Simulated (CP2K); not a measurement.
# AM1 run of GeNH4Cl (SMILES [NH2][GeH2][Cl]), part 2 of 2

CP2K 2026.2. The steps go on from the part before.

## (3) The distorted shape

Contents of molecule.inp:

```
&GLOBAL
  PROJECT_NAME molecule
  RUN_TYPE ENERGY
  PRINT_LEVEL MEDIUM
&END GLOBAL

&FORCE_EVAL
  METHOD QS
  &DFT
    &QS
      METHOD AM1
      EPS_DEFAULT 1.0E-10
      &SE
        &COULOMB
          CUTOFF [angstrom] 50
          RC_RANGE [angstrom] 0
        &END COULOMB
        &EXCHANGE
          CUTOFF [angstrom] 50
          RC_RANGE [angstrom] 0
        &END EXCHANGE
      &END SE
    &END QS
    &POISSON
      PERIODIC NONE
      POISSON_SOLVER ANALYTIC
    &END POISSON
    &SCF
      SCF_GUESS ATOMIC
      EPS_SCF 1.0E-06
      MAX_SCF 40
      &OT
        MINIMIZER DIIS
        PRECONDITIONER FULL_SINGLE_INVERSE
      &END OT
      &OUTER_SCF
        EPS_SCF 1.0E-06
        MAX_SCF 5
      &END OUTER_SCF
    &END SCF
    &PRINT
      &MOMENTS
        PERIODIC F
        REFERENCE COM
        MAX_MOMENT 1
      &END MOMENTS
      &MO_CUBES
        NLUMO 1
        NHOMO -1
        WRITE_CUBE F
      &END MO_CUBES
      &HIRSHFELD OFF
      &END HIRSHFELD
    &END PRINT
  &END DFT
  &SUBSYS
    &CELL
      ABC 20.2 18.9 19.2
      PERIODIC NONE
    &END CELL
    &COORD
      UNIT bohr
      N     -2.7270090     0.9193499    -0.6061996
      Ge    -0.1327929    -0.0485679     1.4269568
      Cl    -0.4831482    -3.9374352     2.7144272
      H     -4.4428803     0.9407038     0.2311381
      H     -2.8517309    -0.0270250    -2.2597099
      H     -0.1717213     1.5796202     3.8155706
      H      3.5530631     0.1158402    -0.8515106
    &END COORD
    &TOPOLOGY
      &CENTER_COORDINATES
      &END CENTER_COORDINATES
    &END TOPOLOGY
  &END SUBSYS
&END FORCE_EVAL
```

On the command line:

```
$ OMP_NUM_THREADS=1 cp2k.psmp molecule.inp > molecule.out
```

Log:

```text
CP2K| version string:                                       CP2K version 2026.2
 CP2K| Input file name                                              molecule.inp

 GLOBAL| Basis set file name                                           BASIS_SET
 GLOBAL| Potential file name                                           POTENTIAL
 GLOBAL| Coordinate file name                                      __STD_INPUT__
 GLOBAL| Method name                                                        CP2K
 GLOBAL| Project name                                                   molecule
 GLOBAL| Run type                                                         ENERGY
 GLOBAL| FFT library                                                       FFTW3
 GLOBAL| Diagonalization library                                       ScaLAPACK
 GLOBAL| Global print level                                               MEDIUM
 GLOBAL| Total number of message passing processes                             1
 GLOBAL| Number of threads for this process                                    1
 GLOBAL| CPU model name                                                  UNKNOWN

 CELL| Volume [angstrom^3]:                                          7330.176000
 CELL| Vector a [angstrom]:      20.200     0.000     0.000   |a| =    20.200000
 CELL| Vector b [angstrom]:       0.000    18.900     0.000   |b| =    18.900000
 CELL| Vector c [angstrom]:       0.000     0.000    19.200   |c| =    19.200000
 CELL| Angle (b,c), alpha [degree]:                                    90.000000
 CELL| Angle (a,c), beta  [degree]:                                    90.000000
 CELL| Angle (a,b), gamma [degree]:                                    90.000000
 CELL| Numerically orthorhombic:                                             YES
 CELL| Periodicity                                                          NONE

 GENERATE|  Preliminary Number of Bonds generated:                             0
 GENERATE|  Achieved consistency in connectivity generation.

                                   2008 - 2015

 SEMIEMPIRICAL|                             Coulomb Integral cutoff/taper values
 SEMIEMPIRICAL| Cutoff [a.u.]                                             94.486
 SEMIEMPIRICAL| Taper  [a.u.]                                             94.486
 SEMIEMPIRICAL| Range  [a.u.]                                              0.000

 SEMIEMPIRICAL|                            Exchange Integral cutoff/taper values
 SEMIEMPIRICAL| Cutoff [a.u.]                                             94.486
 SEMIEMPIRICAL| Taper  [a.u.]                                             94.486
 SEMIEMPIRICAL| Range  [a.u.]                                              0.000

 ATOMIC KIND INFORMATION

  1. Atomic kind: N                                     Number of atoms:       1

     Orbital Basis Set                                           Nitrogen_STO-6G

       Number of orbital shell sets:                                           2
       Number of orbital shells:                                               2
       Number of primitive Cartesian functions:                               12
       Number of Cartesian basis functions:                                    4
       Number of spherical basis functions:                                    4
       Norm type:                                                              2

     AE Potential information for                                       Nitrogen
       Gaussian exponent of the core charge distribution:               3.555556
       Electronic configuration (s p d ...):                       2   3   0   0

  2. Atomic kind: Ge                                    Number of atoms:       1

     Orbital Basis Set                                          Germanium_STO-6G

       Number of orbital shell sets:                                           2
       Number of orbital shells:                                               2
       Number of primitive Cartesian functions:                               12
       Number of Cartesian basis functions:                                    4
       Number of spherical basis functions:                                    4
       Norm type:                                                              2

     AE Potential information for                                      Germanium
       Gaussian exponent of the core charge distribution:               1.343725
       Electronic configuration (s p d ...):                       2   2   0   0

  3. Atomic kind: Cl                                    Number of atoms:       1

     Orbital Basis Set                                           Chlorine_STO-6G

       Number of orbital shell sets:                                           2
       Number of orbital shells:                                               2
       Number of primitive Cartesian functions:                               12
       Number of Cartesian basis functions:                                    4
       Number of spherical basis functions:                                    4
       Norm type:                                                              2

     AE Potential information for                                       Chlorine
       Gaussian exponent of the core charge distribution:               2.040608
       Electronic configuration (s p d ...):                       2   5   0   0

  4. Atomic kind: H                                     Number of atoms:       4

     Orbital Basis Set                                           Hydrogen_STO-6G

       Number of orbital shell sets:                                           1
       Number of orbital shells:                                               1
       Number of primitive Cartesian functions:                                6
       Number of Cartesian basis functions:                                    1
       Number of spherical basis functions:                                    1
       Norm type:                                                              2

     AE Potential information for                                       Hydrogen
       Gaussian exponent of the core charge distribution:              12.500000
       Electronic configuration (s p d ...):                       1   0   0   0

 MOLECULE KIND INFORMATION

 All atoms are their own molecule, skipping detailed information

 TOTAL NUMBERS AND MAXIMUM NUMBERS

  Total number of            - Atomic kinds:                                   4
                             - Atoms:                                          7
                             - Shell sets:                                    10
                             - Shells:                                        10
                             - Primitive Cartesian functions:                 60
                             - Cartesian basis functions:                     16
                             - Spherical basis functions:                     16

  Maximum angular momentum of the orbital basis functions:                     1

 MODULE QUICKSTEP: ATOMIC COORDINATES IN ANGSTROM

   Atom Kind Element         X             Y             Z       Z(eff)     Mass
      1    1 N     7      8.892364     10.560350      8.867550   5.0000  14.0067
      2    2 Ge   32     10.265165     10.048150      9.943450   4.0000  72.6400
      3    3 Cl   17     10.079764      7.990250     10.624750   7.0000  35.4530
      4    4 H     1      7.984364     10.571650      9.310650   1.0000   1.0079
      5    4 H     1      8.826364     10.059550      7.992550   1.0000   1.0079
      6    4 H     1     10.244564     10.909750     11.207450   1.0000   1.0079
      7    4 H     1     12.215636     10.135151      8.737737   1.0000   1.0079

 SCF PARAMETERS         Density guess:                                    ATOMIC
                        --------------------------------------------------------
                        max_scf:                                              40
                        max_scf_history:                                       0
                        max_diis:                                              4
                        --------------------------------------------------------
                        eps_scf:                                        1.00E-06
                        eps_scf_history:                                0.00E+00
                        eps_diis:                                       0.00E+00
                        eps_eigval:                                     1.00E-05
                        --------------------------------------------------------
                        level_shift [a.u.]:                             0.000000
                        --------------------------------------------------------
                        Outer loop SCF in use
                        No variables optimised in outer loop
                        eps_scf                                         1.00E-06
                        max_scf                                                5
                        No outer loop optimization
                        step_size                                       5.00E-01

 PW_GRID| Information for grid number                                          1
 PW_GRID| Cutoff [a.u.]                                                      1.0
 PW_GRID| spherical cutoff:                                                   NO
 PW_GRID|   Bounds   1             -9       8                Points:          18
 PW_GRID|   Bounds   2             -9       8                Points:          18
 PW_GRID|   Bounds   3             -9       8                Points:          18
 PW_GRID| Volume element (a.u.^3)   8.482         Volume (a.u.^3)     49466.4802
 PW_GRID| Grid span                                                    FULLSPACE

 POISSON| Solver                                                        ANALYTIC
 POISSON| Periodicity                                                       NONE

 Extrapolation method: initial_guess

 Number of electrons:                                                         20
 Number of occupied orbitals:                                                 10
 Number of molecular orbitals:                                                10

 Number of orbital functions:                                                 16
 Number of independent orbital functions:                                     16

 SCF WAVEFUNCTION OPTIMIZATION

  ----------------------------------- OT ---------------------------------------
  Minimizer      : DIIS                : direct inversion
                                         in the iterative subspace
                                         using   7 DIIS vectors
                                         safer DIIS on
  Preconditioner : FULL_SINGLE_INVERSE : inversion of
                                         H + eS - 2*(Sc)(c^T*H*c+const)(Sc)^T
  Precond_solver : DEFAULT
  stepsize       :    0.08000000                  energy_gap     :    0.08000000
  eps_taylor     :   0.10000E-15                  max_taylor     :             4
  ----------------------------------- OT ---------------------------------------

  Step     Update method      Time    Convergence         Total energy    Change
  ------------------------------------------------------------------------------
     1 OT DIIS     0.80E-01    0.0     0.37483473       -24.0002913125 -2.40E+01
     2 OT DIIS     0.80E-01    0.0     0.15816996       -25.1123874573 -1.11E+00
     3 OT DIIS     0.80E-01    0.0     0.13131060       -25.3331782834 -2.21E-01
[... 36 lines of this table left out ...]
    40 OT DIIS     0.80E-01    0.0     0.00022641       -26.3658980768 -3.20E-06

  Leaving inner SCF loop after reaching    40 steps.

  Core-core repulsion energy [eV]:                            832.87736850627402
  Core Hamiltonian energy [eV]:                             -1170.03118636283807
  Two-electron integral energy [eV]:                         -760.59751086864628
  Electronic energy [eV]:                                   -1550.32994179716138

  Total energy [eV]:                                         -717.45257329088724

  Atomic reference energy [eV]:                               717.97614421533035
  Heat of formation [kcal/mol]:                                12.07383330311906

  outer SCF iter =    1 RMS gradient =   0.23E-03 energy =        -26.3658980768

  ----------------------------------- OT ---------------------------------------
  Minimizer      : DIIS                : direct inversion
                                         in the iterative subspace
                                         using   7 DIIS vectors
                                         safer DIIS on
  Preconditioner : FULL_SINGLE_INVERSE : inversion of
                                         H + eS - 2*(Sc)(c^T*H*c+const)(Sc)^T
  Precond_solver : DEFAULT
  stepsize       :    0.08000000                  energy_gap     :    0.08000000
  eps_taylor     :   0.10000E-15                  max_taylor     :             4
  ----------------------------------- OT ---------------------------------------

  Step     Update method      Time    Convergence         Total energy    Change
  ------------------------------------------------------------------------------
     1 OT DIIS     0.80E-01    0.0     0.00041108       -26.3659008871 -2.81E-06
     2 OT DIIS     0.80E-01    0.0     0.00034527       -26.3659028703 -1.98E-06
     3 OT DIIS     0.80E-01    0.0     0.00015807       -26.3659074152 -4.54E-06
[... 7 lines of this table left out ...]
    11 OT DIIS     0.80E-01    0.0     0.00000075       -26.3659088066 -1.03E-10

  *** SCF run converged in    11 steps ***

  Core-core repulsion energy [eV]:                            832.87736850627402
  Core Hamiltonian energy [eV]:                             -1169.96900494304509
  Two-electron integral energy [eV]:                         -760.72245765085370
  Electronic energy [eV]:                                   -1550.33023376847200

  Total energy [eV]:                                         -717.45286526219786

  Atomic reference energy [eV]:                               717.97614421533035
  Heat of formation [kcal/mol]:                                12.06710028421165

  outer SCF iter =    2 RMS gradient =   0.75E-06 energy =        -26.3659088066
  outer SCF loop converged in   2 iterations or   51 steps

 POPULATION ANALYSIS

  # Atom   Element   Kind        Atomic population                    Net charge
       1      N         1                 5.588510                     -0.588510
       2      Ge        2                 3.228497                      0.771503
       3      Cl        3                 7.395153                     -0.395153
       4      H         4                 0.838170                      0.161830
       5      H         4                 0.839539                      0.160461
       6      H         4                 1.118096                     -0.118096
       7      H         4                 0.992033                      0.007967
 # Total charge                          20.000000                     -0.000000

 SE_DIPOLE| Dipole type                                             non-periodic
 SE_DIPOLE| Moment [a.u.]          -0.00138462      -0.57542752       0.38750475
 SE_DIPOLE| Moment [Debye]         -0.00351936      -1.46259072       0.98493874
 SE_DIPOLE| Derivative [a.u.]       0.00000000       0.00000000       0.00000000

 *** WARNING in qs_scf_post_se.F:140 :: Printing of MO cube files not ***
 *** implemented for Semi-Empirical method.                           ***

 ENERGY| Total FORCE_EVAL ( QS ) energy [hartree]            -26.365908806557634

 MEMORY| Estimated peak process memory [MiB]                                 139

 -------------------------------------------------------------------------------
 ----                             MULTIGRID INFO                            ----
 -------------------------------------------------------------------------------
 total grid count     :          1806              cutoff [a.u.]            1.00

 -------------------------------------------------------------------------------
 -                                                                             -
 -                                T I M I N G                                  -
 -                                                                             -
 -------------------------------------------------------------------------------
 SUBROUTINE                       CALLS  ASD         SELF TIME        TOTAL TIME
                                MAXIMUM       AVERAGE  MAXIMUM  AVERAGE  MAXIMUM
 CP2K                                 1  1.0    0.003    0.003    0.378    0.378
 qs_energies                          1  2.0    0.000    0.000    0.370    0.370
 scf_env_do_scf                       1  3.0    0.000    0.000    0.368    0.368
 scf_env_do_scf_inner_loop           51  4.0    0.003    0.003    0.358    0.358
 qs_scf_new_mos                      51  5.0    0.000    0.000    0.324    0.324
 qs_scf_loop_do_ot                   51  6.0    0.000    0.000    0.324    0.324
 ot_scf_mini                         51  7.0    0.000    0.000    0.308    0.308
 dbcsr_multiply_generic            1041 10.2    0.017    0.017    0.280    0.280
 ot_mini                             51  8.0    0.000    0.000    0.212    0.212
 qs_ot_get_derivative                51  9.0    0.000    0.000    0.176    0.176
 make_m2s                          2082 11.2    0.008    0.008    0.114    0.114
 qs_ot_get_derivative_diag           39 10.0    0.000    0.000    0.109    0.109
 multiply_cannon                   1041 11.2    0.050    0.050    0.081    0.081
 qs_ot_get_p                         53  7.9    0.000    0.000    0.068    0.068
 make_images                       2082 12.2    0.022    0.022    0.061    0.061
 -------------------------------------------------------------------------------

 -------------------------------------------------------------------------------
```

Run time: 0.6 s. Hardware: 1 thread of Arm Neoverse V1, shared host.

## (4) Results

The summary covers parts 1 to 2.

At AM1:

```
                                                          quantity           value
                                         first shape: total energy    -26.43730 Eh
                                        first shape: dipole moment          1.65 D
                                    first shape: heat of formation  -32.7 kcal/mol
                                     distorted shape: total energy    -26.36591 Eh
                                    distorted shape: dipole moment          1.76 D
                                distorted shape: heat of formation   12.1 kcal/mol
energy change with the Ge2–H7 bond stretched from 1.530 to 2.295 Å        1.943 eV
```

**Reading.** One bond (distorted shape) is far stretched, which a spin-restricted single reference describes badly. With the Ge2–H7 bond stretched from 1.530 to 2.295 Å the energy rises by 1.94 eV (187 kJ/mol). The first shape isn't relaxed at this level, so the change isn't measured from a minimum. A restricted reference can't describe the breaking bond well at this length.
